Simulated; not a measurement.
**Si on a two-dimensional sheet of AlP of the honeycomb type: a probe moved over the surface at fixed height**

How does the energy of Si on a two-dimensional sheet of AlP of the honeycomb type (2 atoms of substrate and one adsorbate in a 1 × 1 cell) change over two coordinates at once? A grid of runs gives the map.

Method: DFT PBE+D3(BJ), scalar-relativistic, plane waves, PAW.

3 further runs of the same task are left out: 1 that didn't finish, 2 set aside as unsound or not needed.

**1. The structure to begin with**

It takes space group P3m1 (No. 156, trigonal). The conventional cell has a = 3.926 Å, b = 3.926 Å, c = 17.409 Å, α = 90.00°, β = 90.00°, γ = 120.00°. Al (site symmetry 3m) has 3 P at 2.27 Å as nearest neighbours. P (site symmetry 3m) has 3 Al at 2.27 Å as nearest neighbours. Around Si (site symmetry 3m) lie 1 P at 3.11 Å.

Coordinates:

```xyz
3
Lattice="3.9263 0.0000 0.0000 -1.9632 3.4003 0.0000 0.0000 0.0000 17.4088" Properties=species:S:1:pos:R:3 pbc="T T T"
Al    0.0000    2.2669    4.0088
P     1.9632    1.1334    4.0000
Si    0.0000    4.5337    7.1088
```


**2. Plan of the scan**

Atoms count from 1 in the order of the input.

Si is moved over the surface cell at a fixed height above a rigid substrate; the origin of the map has the adsorbate above Al1; the height is held at 3.10 Å.

First coordinate, position of Si3 along the first surface vector, from above Al1: 6 values from 0.000 to 0.833, periodic. Second coordinate, position of Si3 along the second surface vector, from above Al1: 6 values from 0.000 to 0.833, periodic.

Nothing else is relaxed. Points are written as (first, second).

The two vectors of the plane (Å): (3.926, 0.000, 0.000); (-1.963, 3.400, 0.000).

Below, 8 of the grid's runs; all are launched alike.

**3. The run at (0/6, 2/6) of the map's two axes**

A dipole layer in the vacuum cancels the field that periodic copies would set up if the slab's two faces differ.

File input.yaml:

```yaml
crystal:
  lattice:
    - [3.9263056458, 0.0, 0.0]
    - [-1.9631528229, 3.4002804323, 0.0]
    - [0.0, 0.0, 17.4087508995]
  atoms:
    - { symbol: Al, position: [0.3333333333, 0.6666666667, 0.230272173] }
    - { symbol: P, position: [0.6666666667, 0.3333333333, 0.2297695006] }
    - { symbol: Si, position: [0.3333333333, 1.0, 0.408343536], spin: 2.0 }
basis:
  ecutwfc: 420
kpoints:
  mp_grid: { grid: [9, 9, 1] }
hamiltonian:
  xc: pbe
  pseudopotentials: { kind: paw, paw: { folder: soft_1 } }
  dispersion: d3bj
scf:
  occupations: { method: gaussian, width: 0.05 }
output:
  forces: true
  eigenvalues: true
  populations: true
magnetization:
  spin_polarized: true
efield:
  axis: 3
  dipole_correction: true
  ramp_width: 0.04
```

Run with:

```
$ dft run input.yaml --threads 1 --pin off --max-ram 3072MiB --backend cpu --events-out ev --progress --plain --runs-dir out
```

Standard output (excerpt; [...] marks lines left out):

```text
Warning: RAYON_NUM_THREADS=1 ignored (pool sized by the plan → 1); use --threads N
[...]
Pseudopotentials: kind: paw
Pseudopotential: Al, paw, valence charge 3, recommended cutoff 420 eV (normal), <dir>
Pseudopotential: P, paw, valence charge 5, recommended cutoff 420 eV (normal), <dir>
Pseudopotential: Si, paw, valence charge 4, recommended cutoff 420 eV (normal), <dir>
Functional definition: PBE
[...]
Crystal: 3 atoms, lattice volume = 232.416 Å³
Basis set: ecut = 420 eV, 4583 PW (Γ), exchange–correlation on 54×54×240 points (8 copies of the dense FFT grid, shifted against one another)
Bands: 11, of which v1, the nominal top of the filled ones, is band 6 counted from 1 (5 counted from 0)
Symmetry: 1 space group operations
k-points: 41 of 81 (time reversal used)
[...]
Starting moments: Σ|m| = 2 μB on 1 of 3 sites
[...]
SCF iter   1: F=—  HF=-1927.072811 eV  |F-HF|=—  |Δ(HF+E_count)|=         —  Δρ=1.49e-2 (↑1.49e-2 ↓1.20e-2)  dr2=2.91e0  dr2_m=1.17e-1  M=1.249 μB ∫|m|=1.250 μB  β_m=0.30  ethr=3.10e-3  p=-0.000 e·Å  D=-3.31e-8 V/Å  ΔV_dip=0.00 eV  dr2_dipole=1.76e-1  V_vac-E_F(+/−)=4.95/4.95 eV  [...]
spin=Collinear: LDOS preconditioning applied to the charge; magnetization (m = ρ↑ − ρ↓) channel mixes plain (no charge-response kernel on spin).
[...]
spin-set hold released at iteration 7 (site moments contracting): the magnetisation degrees of freedom join the quasi-Newton model from the next iteration; the mixer history was flushed
[...]
SCF iter  21: F=-1926.784862 eV  HF=-1926.784862 eV  |F-HF|=3.32e-11  |Δ(HF+E_count)|=  9.04e-10  Δρ=1.24e-7 (↑1.24e-7 ↓9.73e-8)  dr2=1.12e-10  dr2_m=1.93e-11  M=0.280 μB ∫|m|=0.306 μB  ethr=2.12e-12  p=-0.036 e·Å  D=-2.84e-2 V/Å  ΔV_dip=0.49 eV  dr2_dipole=2.43e-11  [...]
SCF converged after 21 iterations
Magnetization: 0.2797 μB (6.1399 up, 5.8601 down)
Absolute magnetization: 0.3070 μB (∫|ρ↑−ρ↓|, with the PAW one-centre terms)
Spin contamination: 0.0091 ħ² per cell (⟨S²⟩ above its minimum at these occupations)
Per-site moments (μB) at R_I (Å): [(0.006267222469027527, 0.9350840862407883), (0.009603742044318072, 0.9350840862407883), (0.1378545342965973, 1.3880410546422717)]
Free energy (F): -1926.784862 eV
[...]
E sigma→0 (E₀):  -1926.783095 eV
Entropy (-TS):   -0.003534 eV (-1.178 meV/atom)
Fermi energy:    -1.217666 eV
Dipole field:    D = -0.028357 V/Å  (p = -0.036422 e·Å, saw-weighted, corrected)
Work function:   Φ+ = 4.2760 eV   Φ− = 3.7824 eV
Levels:          The Fermi level and band energies are counted from a zero that moves with the ramp; work functions are not
[...]
--- Forces (eV/Å), atoms counted from 1 ---
  atom   1  Al    -0.02539534     0.14154252     0.69262895
  atom   2  P     -0.17398431    -0.30636863     0.15473493
  atom   3  Si     0.19938034     0.16482340    -0.84736178
[...]
--- Band table (eV; the first three rows and the last of 82) ---
  k-point 0 ↑: bands = ["-13.4935", "-8.7558", "-4.8487", "-3.7892", "-3.7793", "-1.6399", "0.0013", "1.1790", "1.2087", "1.7998", "1.8530"]
[...]
--- Löwdin populations: 3 sites ---
  site symbol       q [e]    m [muB]
     0     Al      2.5263     0.0339
     1      P      5.3703     0.0130
     2     Si      3.9975     0.2268
  spilling = 0.008827 (of n_electrons = 12.000000)
```

Run time: 58 s. Hardware: 1 thread of Arm Neoverse V1, shared host; peak memory 0.52 GiB.

Read from this run: work function 4.28 eV (top face), 3.78 eV (bottom face); dipole along +c -0.036 e·Å per cell.

**4. Point (2/6, 4/6) of the map's two axes**

Edit input.yaml of step 3 so:

```diff
@@ -8,3 +8,3 @@
     - { symbol: P, position: [0.6666666667, 0.3333333333, 0.2297695006] }
-    - { symbol: Si, position: [0.3333333333, 1.0, 0.408343536], spin: 2.0 }
+    - { symbol: Si, position: [0.6666666667, 1.3333333333, 0.408343536], spin: 2.0 }
 basis:
```

Run with:

```
$ dft run input.yaml --threads 1 --pin off --max-ram 3072MiB --backend cpu --events-out ev --progress --plain --runs-dir out
```

Standard output (excerpt; [...] marks lines left out):

```text
[...]
WARN: the starting moments were not kept: the SCF closed with an absolute magnetisation of 9.7e-6 μB, where they sum to 2 μB in size (1 site). That is at most 0.1 of that sum. Measured as dr2_m measures the in/out step, that magnetisation stands 7.8e-12 eV from none, at or under the [...]
this state was not tested for a lower state beside it, because the mixer in use, unlike msr1, does not test its closes by its own steps (another_mixer; see scf.mixing.algorithm and scf.lower_state_search)
SCF converged after 25 iterations
Magnetization: -0.0000 μB (6.0000 up, 6.0000 down)
Absolute magnetization: 0.0000 μB (∫|ρ↑−ρ↓|, with the PAW one-centre terms)
Spin contamination: 0.0000 ħ² per cell (⟨S²⟩ above its minimum at these occupations)
Per-site moments (μB) at R_I (Å): [(-8.748165153282713e-9, 0.935084086335322), (-1.2747373185956204e-7, 0.935084086335322), (-4.26971899998786e-6, 1.2823597460013019)]
Free energy (F): -1927.030319 eV
[...]
E sigma→0 (E₀):  -1927.028838 eV
Entropy (-TS):   -0.002961 eV (-0.987 meV/atom)
Fermi energy:    -0.898314 eV
Dipole field:    D = -0.035420 V/Å  (p = -0.045495 e·Å, saw-weighted, corrected)
Work function:   Φ+ = 3.9748 eV   Φ− = 3.3582 eV
Levels:          The Fermi level and band energies are counted from a zero that moves with the ramp; work functions are not
[...]
--- Forces (eV/Å), atoms counted from 1 ---
  atom   1  Al     0.00000000    -0.00000000     0.72716034
  atom   2  P      0.00000000     0.00000000     0.47348225
  atom   3  Si     0.00000000     0.00000000    -1.20064179
[...]
--- Band table (eV; the first three rows and the last of 24) ---
  k-point 0 ↑: bands = ["-13.6176", "-8.4376", "-4.8924", "-3.9080", "-3.9080", "-1.1134", "-0.2248", "1.5753", "1.5753", "1.7141", "1.7141"]
[...]
--- Löwdin populations: 3 sites ---
  site symbol       q [e]    m [muB]
     0     Al      2.5015    -0.0000
     1      P      5.3648    -0.0000
     2     Si      4.0211    -0.0000
  spilling = 0.009381 (of n_electrons = 12.000000)
```

Wall time 19 s (1 thread of Arm Neoverse V1, shared host); peak memory 0.39 GiB.

Read from this run: work function 3.97 eV (top face), 3.36 eV (bottom face); dipole along +c -0.045 e·Å per cell.

**5. Point (4/6, 2/6) of the map's two axes**

Edit input.yaml of step 4 so:

```diff
@@ -8,3 +8,3 @@
     - { symbol: P, position: [0.6666666667, 0.3333333333, 0.2297695006] }
-    - { symbol: Si, position: [0.6666666667, 1.3333333333, 0.408343536], spin: 2.0 }
+    - { symbol: Si, position: [1.0, 1.0, 0.408343536], spin: 2.0 }
 basis:
```

Run with:

```
$ dft run input.yaml --threads 1 --pin off --max-ram 3072MiB --backend cpu --events-out ev --progress --plain --runs-dir out
```

Standard output (excerpt; [...] marks lines left out):

```text
Warning: RAYON_NUM_THREADS=1 ignored (pool sized by the plan → 1); use --threads N
[...]
[... 5 set-up lines as earlier in the session ...]
[...]
Crystal: 3 atoms, lattice volume = 232.416 Å³
Basis set: ecut = 420 eV, 4583 PW (Γ), exchange–correlation on 54×54×240 points (8 copies of the dense FFT grid, shifted against one another)
Bands: 11, of which v1, the nominal top of the filled ones, is band 6 counted from 1 (5 counted from 0)
Symmetry: 6 space group operations
k-points: 12 of 81 (time reversal used)
[...]
Starting moments: Σ|m| = 2 μB on 1 of 3 sites
[...]
Free energy (F): -1926.578795 eV
[...]
E sigma→0 (E₀):  -1926.577676 eV
Entropy (-TS):   -0.002237 eV (-0.746 meV/atom)
Fermi energy:    -1.361054 eV
Dipole field:    D = -0.020186 V/Å  (p = -0.025927 e·Å, saw-weighted, corrected)
Work function:   Φ+ = 4.3840 eV   Φ− = 4.0326 eV
Levels:          The Fermi level and band energies are counted from a zero that moves with the ramp; work functions are not
[...]
--- Forces (eV/Å), atoms counted from 1 ---
  atom   1  Al     0.00000000    -0.00000000     0.46992375
  atom   2  P      0.00000000     0.00000000     0.01802733
  atom   3  Si     0.00000000    -0.00000000    -0.48793518
[...]
--- Band table (eV; the first three rows and the last of 24) ---
  k-point 0 ↑: bands = ["-13.3978", "-9.0222", "-4.7952", "-3.6881", "-3.6881", "-1.8851", "0.0755", "0.8561", "0.8561", "1.9546", "1.9546"]
[...]
--- Löwdin populations: 3 sites ---
  site symbol       q [e]    m [muB]
     0     Al      2.5134     0.0597
     1      P      5.4014    -0.0030
     2     Si      3.9802     0.5869
  spilling = 0.008749 (of n_electrons = 12.000000)
```

It took 15 s on 1 thread of Arm Neoverse V1, shared host; peak memory 0.4 GiB.

This gives work function 4.38 eV (top face), 4.03 eV (bottom face); dipole along +c -0.026 e·Å per cell.

**6. Point (0/6, 1/6) of the map's two axes**

Edit input.yaml of step 5 so:

```diff
@@ -8,3 +8,3 @@
     - { symbol: P, position: [0.6666666667, 0.3333333333, 0.2297695006] }
-    - { symbol: Si, position: [1.0, 1.0, 0.408343536], spin: 2.0 }
+    - { symbol: Si, position: [0.3333333333, 0.8333333333, 0.408343536], spin: 2.0 }
 basis:
```

Run with:

```
$ dft run input.yaml --threads 1 --pin off --max-ram 3072MiB --backend cpu --events-out ev --progress --plain --runs-dir out
```

Standard output (excerpt; [...] marks lines left out):

```text
[...]
SCF converged after 19 iterations
Magnetization: 0.5474 μB (6.2737 up, 5.7263 down)
Absolute magnetization: 0.5672 μB (∫|ρ↑−ρ↓|, with the PAW one-centre terms)
Spin contamination: 0.0233 ħ² per cell (⟨S²⟩ above its minimum at these occupations)
Per-site moments (μB) at R_I (Å): [(0.01403010511882449, 0.9350840862407883), (0.02055464723297358, 0.9350840862407883), (0.25230863496772, 1.3069298622376453)]
Free energy (F): -1926.762797 eV
[...]
E sigma→0 (E₀):  -1926.761716 eV
Entropy (-TS):   -0.002163 eV (-0.721 meV/atom)
Fermi energy:    -1.480581 eV
Dipole field:    D = -0.024090 V/Å  (p = -0.030942 e·Å, saw-weighted, corrected)
Work function:   Φ+ = 4.5198 eV   Φ− = 4.1004 eV
Levels:          The Fermi level and band energies are counted from a zero that moves with the ramp; work functions are not
[...]
--- Forces (eV/Å), atoms counted from 1 ---
  atom   1  Al    -0.05487631     0.11189587     0.72352841
  atom   2  P     -0.00388370    -0.17536112     0.00829473
  atom   3  Si     0.05875976     0.06346418    -0.73182402
[...]
--- Band table (eV; the first three rows and the last of 82) ---
  k-point 0 ↑: bands = ["-13.4211", "-8.9952", "-4.8597", "-3.7118", "-3.6982", "-1.9472", "0.1537", "0.9089", "1.0642", "1.8473", "1.9453"]
[...]
--- Löwdin populations: 3 sites ---
  site symbol       q [e]    m [muB]
     0     Al      2.5455     0.0681
     1      P      5.3651     0.0357
     2     Si      3.9850     0.4316
  spilling = 0.008706 (of n_electrons = 12.000000)
```

Wall time 53 s (1 thread of Arm Neoverse V1, shared host); peak memory 0.52 GiB.

This gives work function 4.52 eV (top face), 4.10 eV (bottom face); dipole along +c -0.031 e·Å per cell.

[end of part 1 of 2]
